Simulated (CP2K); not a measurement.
**BSiNH4S (SMILES SB1N[SiH2]1) at PM6**

What is the energy difference between two shapes of BSiNH4S at PM6? 

The results are computed with CP2K 2026.2.

3 further runs of the same task are left out: 2 that didn't finish, 1 set aside as unsound or not needed.

## Step 1: The molecule

BSiNH4S has 8 atoms, charge 0, and is taken as a singlet. As SMILES, `SB1N[SiH2]1`. Geometry: relaxed at GFN2-xTB. This is one conformer, not always the lowest.

Bond lengths: S1–B2 1.792 Å, B2–N3 1.382 Å, B2–Si4 1.912 Å, N3–Si4 1.779 Å, S1–H5 1.331 Å, N3–H6 1.006 Å, Si4–H7 1.463 Å, Si4–H8 1.463 Å. Some angles: S1–B2–N3 134.4°, S1–B2–Si4 162.6°, N3–B2–Si4 63.0°, B2–N3–Si4 73.2°, B2–Si4–N3 43.8°, B2–S1–H5 97.5°, B2–N3–H6 141.0°, Si4–N3–H6 145.8°, B2–Si4–H7 124.9°, B2–Si4–H8 124.8°.

## Step 2: Energy and gradient at PM6

molecule.pdb reads:

```
HETATM    1 S    MOL A   1       0.112   2.391  -0.604  1.00  0.00           S
HETATM    2 B    MOL A   1       0.052   0.660  -0.144  1.00  0.00           B
HETATM    3 N    MOL A   1       0.733  -0.123   0.769  1.00  0.00           N
HETATM    4 Si   MOL A   1      -0.421  -1.191  -0.064  1.00  0.00          SI
HETATM    5 H    MOL A   1      -0.838   2.357  -1.535  1.00  0.00           H
HETATM    6 H    MOL A   1       1.455  -0.061   1.467  1.00  0.00           H
HETATM    7 H    MOL A   1      -1.373  -1.771   0.883  1.00  0.00           H
HETATM    8 H    MOL A   1       0.279  -2.263  -0.772  1.00  0.00           H
END
```

mol.inp reads:

```
&GLOBAL
  PROJECT mol
  RUN_TYPE ENERGY_FORCE
  PRINT_LEVEL MEDIUM
&END

&FORCE_EVAL
  METHOD Quickstep
  &DFT
    CHARGE 0
    MULTIPLICITY 1
    &QS
      METHOD PM6
      EPS_DEFAULT 1.0E-10
      &SE
        &COULOMB
          CUTOFF [angstrom] 50
          RC_RANGE [angstrom] 0
        &END
        &EXCHANGE
          CUTOFF [angstrom] 50
          RC_RANGE [angstrom] 0
        &END
      &END
    &END
    &POISSON
      PERIODIC NONE
      POISSON_SOLVER ANALYTIC
    &END
    &SCF
      SCF_GUESS ATOMIC
      EPS_SCF 1.0E-07
      MAX_SCF 150
      ADDED_MOS 4
      &DIAGONALIZATION
        ALGORITHM STANDARD
      &END
      &MIXING
        METHOD DIRECT_P_MIXING
        ALPHA 0.4
      &END
    &END
    &PRINT
      &MOMENTS
        PERIODIC F
        REFERENCE COM
        MAX_MOMENT 1
      &END
      &MO ON
        ENERGIES T
        OCCUPATION_NUMBERS T
        NDIGITS 6
        &EACH
          QS_SCF 0
        &END
        ADD_LAST NUMERIC
      &END
      &HIRSHFELD OFF
      &END
    &END
  &END
  # structure
  &SUBSYS
    &CELL
      ABC [angstrom] 18.8 20.7 19
      PERIODIC NONE
    &END
    &TOPOLOGY
      COORD_FILE_NAME molecule.pdb
      COORD_FILE_FORMAT PDB
      CONN_FILE_FORMAT OFF
      &CENTER_COORDINATES
      &END
    &END
  &END
  # extra output
  &PRINT
    &FORCES ON
    &END
  &END
&END
```

Started as:

```console
$ OMP_NUM_THREADS=1 cp2k.psmp -i mol.inp > mol.out 2>&1
```

The log of the run:

```text
CP2K| version string:                                       CP2K version 2026.2
 CP2K| Input file name                                                   mol.inp

 GLOBAL| Basis set file name                                           BASIS_SET
 GLOBAL| Potential file name                                           POTENTIAL
 GLOBAL| Coordinate file name                                       molecule.pdb
 GLOBAL| Method name                                                        CP2K
 GLOBAL| Project name                                                        mol
 GLOBAL| Run type                                                   ENERGY_FORCE
 GLOBAL| FFT library                                                       FFTW3
 GLOBAL| Diagonalization library                                       ScaLAPACK
 GLOBAL| Global print level                                               MEDIUM
 GLOBAL| Total number of message passing processes                             1
 GLOBAL| Number of threads for this process                                    1
 GLOBAL| CPU model name                          Intel(R) Xeon(R) Platinum 8488C

 CELL| Volume [angstrom^3]:                                          7394.040000
 CELL| Vector a [angstrom]:      18.800     0.000     0.000   |a| =    18.800000
 CELL| Vector b [angstrom]:       0.000    20.700     0.000   |b| =    20.700000
 CELL| Vector c [angstrom]:       0.000     0.000    19.000   |c| =    19.000000
 CELL| Angle (b,c), alpha [degree]:                                    90.000000
 CELL| Angle (a,c), beta  [degree]:                                    90.000000
 CELL| Angle (a,b), gamma [degree]:                                    90.000000
 CELL| Numerically orthorhombic:                                             YES
 CELL| Periodicity                                                          NONE

                                   2008 - 2015

 SEMIEMPIRICAL|                             Coulomb Integral cutoff/taper values
 SEMIEMPIRICAL| Cutoff [a.u.]                                             94.486
 SEMIEMPIRICAL| Taper  [a.u.]                                             94.486
 SEMIEMPIRICAL| Range  [a.u.]                                              0.000

 SEMIEMPIRICAL|                            Exchange Integral cutoff/taper values
 SEMIEMPIRICAL| Cutoff [a.u.]                                             94.486
 SEMIEMPIRICAL| Taper  [a.u.]                                             94.486
 SEMIEMPIRICAL| Range  [a.u.]                                              0.000

 ATOMIC KIND INFORMATION

  1. Atomic kind: S                                     Number of atoms:       1

     Orbital Basis Set                                             Sulfur_STO-6G

       Number of orbital shell sets:                                           3
       Number of orbital shells:                                               3
       Number of primitive Cartesian functions:                               18
       Number of Cartesian basis functions:                                   10
       Number of spherical basis functions:                                    9
       Norm type:                                                              2

     AE Potential information for                                         Sulfur
       Gaussian exponent of the core charge distribution:               1.922338
       Electronic configuration (s p d ...):                       2   4   0   0

  2. Atomic kind: B                                     Number of atoms:       1

     Orbital Basis Set                                              Boron_STO-6G

       Number of orbital shell sets:                                           2
       Number of orbital shells:                                               2
       Number of primitive Cartesian functions:                               12
       Number of Cartesian basis functions:                                    4
       Number of spherical basis functions:                                    4
       Norm type:                                                              2

     AE Potential information for                                          Boron
       Gaussian exponent of the core charge distribution:               2.974420
       Electronic configuration (s p d ...):                       2   1   0   0

  3. Atomic kind: N                                     Number of atoms:       1

     Orbital Basis Set                                           Nitrogen_STO-6G

       Number of orbital shell sets:                                           2
       Number of orbital shells:                                               2
       Number of primitive Cartesian functions:                               12
       Number of Cartesian basis functions:                                    4
       Number of spherical basis functions:                                    4
       Norm type:                                                              2

     AE Potential information for                                       Nitrogen
       Gaussian exponent of the core charge distribution:               3.555556
       Electronic configuration (s p d ...):                       2   3   0   0

  4. Atomic kind: SI                                    Number of atoms:       1

     Orbital Basis Set                                            Silicon_STO-6G

       Number of orbital shell sets:                                           3
       Number of orbital shells:                                               3
       Number of primitive Cartesian functions:                               18
       Number of Cartesian basis functions:                                   10
       Number of spherical basis functions:                                    9
       Norm type:                                                              2

     AE Potential information for                                        Silicon
       Gaussian exponent of the core charge distribution:               1.623245
       Electronic configuration (s p d ...):                       2   2   0   0

  5. Atomic kind: H                                     Number of atoms:       4

     Orbital Basis Set                                           Hydrogen_STO-6G

       Number of orbital shell sets:                                           1
       Number of orbital shells:                                               1
       Number of primitive Cartesian functions:                                6
       Number of Cartesian basis functions:                                    1
       Number of spherical basis functions:                                    1
       Norm type:                                                              2

     AE Potential information for                                       Hydrogen
       Gaussian exponent of the core charge distribution:              12.500000
       Electronic configuration (s p d ...):                       1   0   0   0

 MOLECULE KIND INFORMATION

 All atoms are their own molecule, skipping detailed information

 TOTAL NUMBERS AND MAXIMUM NUMBERS

  Total number of            - Atomic kinds:                                   5
                             - Atoms:                                          8
                             - Shell sets:                                    14
                             - Shells:                                        14
                             - Primitive Cartesian functions:                 84
                             - Cartesian basis functions:                     32
                             - Spherical basis functions:                     30

  Maximum angular momentum of the orbital basis functions:                     2

 MODULE QUICKSTEP: ATOMIC COORDINATES IN ANGSTROM

   Atom Kind Element         X             Y             Z       Z(eff)     Mass
      1    1 S    16      9.471000     12.677000      8.930000   6.0000  32.0650
      2    2 B     5      9.411000     10.946000      9.390000   3.0000  10.8110
      3    3 N     7     10.092000     10.163000     10.303000   5.0000  14.0067
      4    4 SI   14      8.938000      9.095000      9.470000   4.0000  28.0855
      5    5 H     1      8.521000     12.643000      7.999000   1.0000   1.0079
      6    5 H     1     10.814000     10.225000     11.001000   1.0000   1.0079
      7    5 H     1      7.986000      8.515000     10.417000   1.0000   1.0079
      8    5 H     1      9.638000      8.023000      8.762000   1.0000   1.0079

 SCF PARAMETERS         Density guess:                                    ATOMIC
                        --------------------------------------------------------
                        max_scf:                                             150
                        max_scf_history:                                       0
                        max_diis:                                              4
                        --------------------------------------------------------
                        eps_scf:                                        1.00E-07
                        eps_scf_history:                                0.00E+00
                        eps_diis:                                       1.00E-01
                        eps_eigval:                                     1.00E-05
                        --------------------------------------------------------
                        level_shift [a.u.]:                             0.000000
                        added MOs                                         4    0
                        --------------------------------------------------------
                        Mixing method:                           DIRECT_P_MIXING
                        --------------------------------------------------------
                        No outer SCF

 PW_GRID| Information for grid number                                          1
 PW_GRID| Cutoff [a.u.]                                                      1.0
 PW_GRID| spherical cutoff:                                                   NO
 PW_GRID|   Bounds   1             -7       7                Points:          15
 PW_GRID|   Bounds   2             -9       8                Points:          18
 PW_GRID|   Bounds   3             -9       8                Points:          18
 PW_GRID| Volume element (a.u.^3)   10.27         Volume (a.u.^3)     49897.4558
 PW_GRID| Grid span                                                    FULLSPACE

 POISSON| Solver                                                        ANALYTIC
 POISSON| Periodicity                                                       NONE

 Extrapolation method: initial_guess

 Number of electrons:                                                         22
 Number of occupied orbitals:                                                 11
 Number of molecular orbitals:                                                15

 Number of orbital functions:                                                 30
 Number of independent orbital functions:                                     30

 SCF WAVEFUNCTION OPTIMIZATION

  Step     Update method      Time    Convergence         Total energy    Change
  ------------------------------------------------------------------------------
     1 P_Mix/Diag. 0.40E+00    0.0     0.65846849       -14.7955691985 -1.48E+01
     2 P_Mix/Diag. 0.40E+00    0.0     0.40332606       -16.4081290570 -1.61E+00
     3 P_Mix/Diag. 0.40E+00    0.0     0.24263328       -17.5851660925 -1.18E+00
     4 P_Mix/Diag. 0.40E+00    0.0     0.14454798       -18.3725910403 -7.87E-01
     5 P_Mix/Diag. 0.40E+00    0.0     0.08572827       -18.8769702287 -5.04E-01
     6 DIIS/Diag.  0.48E-02    0.0     0.09353620       -19.1925952812 -3.16E-01
     7 DIIS/Diag.  0.21E-02    0.0     0.02375558       -19.6950039690 -5.02E-01
     8 DIIS/Diag.  0.35E-02    0.0     0.01025401       -19.6944521710  5.52E-04
     9 DIIS/Diag.  0.33E-02    0.0     0.04486125       -19.6946832684 -2.31E-04
    10 DIIS/Diag.  0.16E-02    0.0     0.00573715       -19.6952449952 -5.62E-04
    11 DIIS/Diag.  0.47E-03    0.0     0.00169620       -19.6953100760 -6.51E-05
    12 DIIS/Diag.  0.23E-03    0.0     0.00219359       -19.6953160776 -6.00E-06
    13 DIIS/Diag.  0.84E-04    0.0     0.00040419       -19.6953188915 -2.81E-06
    14 DIIS/Diag.  0.42E-04    0.0     0.00024312       -19.6953191117 -2.20E-07
    15 DIIS/Diag.  0.15E-04    0.0     0.00008591       -19.6953191679 -5.63E-08
    16 DIIS/Diag.  0.62E-05    0.0     0.00004929       -19.6953191758 -7.86E-09
    17 DIIS/Diag.  0.19E-05    0.0     0.00001359       -19.6953191777 -1.87E-09
    18 DIIS/Diag.  0.14E-05    0.0     0.00000507       -19.6953191778 -1.68E-10
    19 DIIS/Diag.  0.63E-06    0.0     0.00000251       -19.6953191779 -3.57E-11
    20 DIIS/Diag.  0.30E-06    0.0     0.00000089       -19.6953191779 -6.11E-12
    21 DIIS/Diag.  0.19E-06    0.0     0.00000036       -19.6953191779 -1.20E-12
    22 DIIS/Diag.  0.17E-06    0.0     0.00000107       -19.6953191779 -1.53E-13
    23 DIIS/Diag.  0.96E-07    0.0     0.00000067       -19.6953191779 -6.25E-13
    24 DIIS/Diag.  0.13E-06    0.0     0.00000026       -19.6953191779  1.35E-13
    25 DIIS/Diag.  0.10E-06    0.0     0.00000015       -19.6953191779 -1.71E-13
    26 DIIS/Diag.  0.87E-07    0.0     0.00000015       -19.6953191779 -1.14E-13
    27 DIIS/Diag.  0.70E-07    0.0     0.00000008       -19.6953191779 -6.75E-14

  *** SCF run converged in    27 steps ***

  Core-core repulsion energy [eV]:                           1012.94084633865202
  Core Hamiltonian energy [eV]:                              -820.43104577179895
  Two-electron integral energy [eV]:                        -1456.89338178714388
  Electronic energy [eV]:                                   -1548.87773666537078

  Total energy [eV]:                                         -535.93689032671887

  Atomic reference energy [eV]:                               537.04893606963390
  Heat of formation [kcal/mol]:                                25.64438607755221

 MO| EIGENVALUES AND OCCUPATION NUMBERS
 MO|
 MO|  Index      Eigenvalue [a.u.]        Eigenvalue [eV]             Occupation
 MO|      1              -1.115022             -30.341305               2.000000
 MO|      2              -1.069490             -29.102308               2.000000
 MO|      3              -0.728936             -19.835351               2.000000
 MO|      4              -0.620930             -16.896355               2.000000
 MO|      5              -0.520323             -14.158707               2.000000
 MO|      6              -0.466740             -12.700634               2.000000
 MO|      7              -0.448534             -12.205232               2.000000
 MO|      8              -0.421138             -11.459745               2.000000
 MO|      9              -0.406401             -11.058734               2.000000
 MO|     10              -0.328133              -8.928957               2.000000
 MO|     11              -0.310549              -8.450467               2.000000
 MO|     12              -0.031905              -0.868187               0.000000
 MO|     13              -0.006187              -0.168366               0.000000
 MO|     14               0.013997               0.380872               0.000000
 MO|     15               0.022465               0.611313               0.000000
 MO| Sum:                                                              22.000000
 MO| E(Fermi):           -0.310549 a.u.         -8.450467 eV
 MO| Band gap:            0.278644 a.u.          7.582279 eV

 POPULATION ANALYSIS

  # Atom   Element   Kind        Atomic population                    Net charge
       1      S         1                 6.296023                     -0.296023
       2      B         2                 2.994271                      0.005729
       3      N         3                 5.451040                     -0.451040
       4      SI        4                 3.668622                      0.331378
       5      H         5                 0.810984                      0.189016
       6      H         5                 0.756412                      0.243588
       7      H         5                 1.011304                     -0.011304
       8      H         5                 1.011343                     -0.011343
 # Total charge                          22.000000                      0.000000

 SE_DIPOLE| Dipole type                                             non-periodic
 SE_DIPOLE| Moment [a.u.]           0.27157551       0.98830979      -0.02409692
 SE_DIPOLE| Moment [Debye]          0.69027602       2.51203269      -0.06124826
 SE_DIPOLE| Derivative [a.u.]       0.00000000       0.00000000       0.00000000

 ENERGY| Total FORCE_EVAL ( QS ) energy [hartree]            -19.695319177881178

 FORCES| Atomic forces [hartree/bohr]
 FORCES|   Atom     x               y               z               |f|
 FORCES|      1  7.80919797E-03 -6.36379392E-03  9.69415073E-03   1.39806296E-02
 FORCES|      2 -7.03848309E-03  4.19485903E-02 -1.95435993E-02   4.68100069E-02
 FORCES|      3  9.94452489E-03 -2.32365932E-02  1.66457358E-02   3.02640605E-02
 FORCES|      4  1.01803081E-02 -1.78341587E-02  1.54051452E-02   2.56712755E-02
 FORCES|      5 -7.06654317E-03  4.91949710E-04 -7.16580289E-03   1.00760497E-02
 FORCES|      6 -1.90681851E-03  9.66994922E-03 -4.65538993E-03   1.09002995E-02
 FORCES|      7 -7.59082465E-03 -1.86859934E-03 -3.54904634E-03   8.58533705E-03
 FORCES|      8 -4.33136150E-03 -2.80734413E-03 -6.83119326E-03   8.56195509E-03
 FORCES| Sum    -1.24900090E-16  4.89192020E-16  2.77555756E-17
 FORCES| Total atomic force                                       5.05647345E-16

 MEMORY| Estimated peak process memory [MiB]                                 188

 -------------------------------------------------------------------------------
 ----                             MULTIGRID INFO                            ----
 -------------------------------------------------------------------------------
 total grid count     :          4422              cutoff [a.u.]            1.00

 -------------------------------------------------------------------------------
 -                                                                             -
 -                                T I M I N G                                  -
 -                                                                             -
 -------------------------------------------------------------------------------
 SUBROUTINE                       CALLS  ASD         SELF TIME        TOTAL TIME
                                MAXIMUM       AVERAGE  MAXIMUM  AVERAGE  MAXIMUM
 CP2K                                 1  1.0    0.004    0.004    0.056    0.056
 qs_forces                            1  2.0    0.000    0.000    0.045    0.045
 qs_energies                          1  3.0    0.000    0.000    0.043    0.043
 scf_env_do_scf                       1  4.0    0.000    0.000    0.041    0.041
 scf_env_do_scf_inner_loop           27  5.0    0.001    0.001    0.041    0.041
 qs_scf_new_mos                      27  6.0    0.000    0.000    0.030    0.030
 calculate_dm_sparse                 27  7.0    0.000    0.000    0.016    0.016
 cp_dbcsr_plus_fm_fm_t               27  8.0    0.000    0.000    0.016    0.016
 dbcsr_multiply_generic              27  9.0    0.001    0.001    0.012    0.012
 rebuild_ks_matrix                   28  6.9    0.000    0.000    0.010    0.010
 build_se_fock_matrix                28  7.9    0.000    0.000    0.010    0.010
 qs_ks_update_qs_env                 27  6.0    0.000    0.000    0.009    0.009
 make_m2s                            54 10.0    0.000    0.000    0.006    0.006
 build_fock_matrix_coulomb           28  8.9    0.002    0.002    0.006    0.006
 eigensolver_simple                  27  7.0    0.001    0.001    0.006    0.006
 -------------------------------------------------------------------------------

 -------------------------------------------------------------------------------
```

It took 0.97 s on 1 thread of Intel Xeon Platinum 8488C (Sapphire Rapids), shared host; peak memory 0.19 GiB.

[end of part 1 of 2]
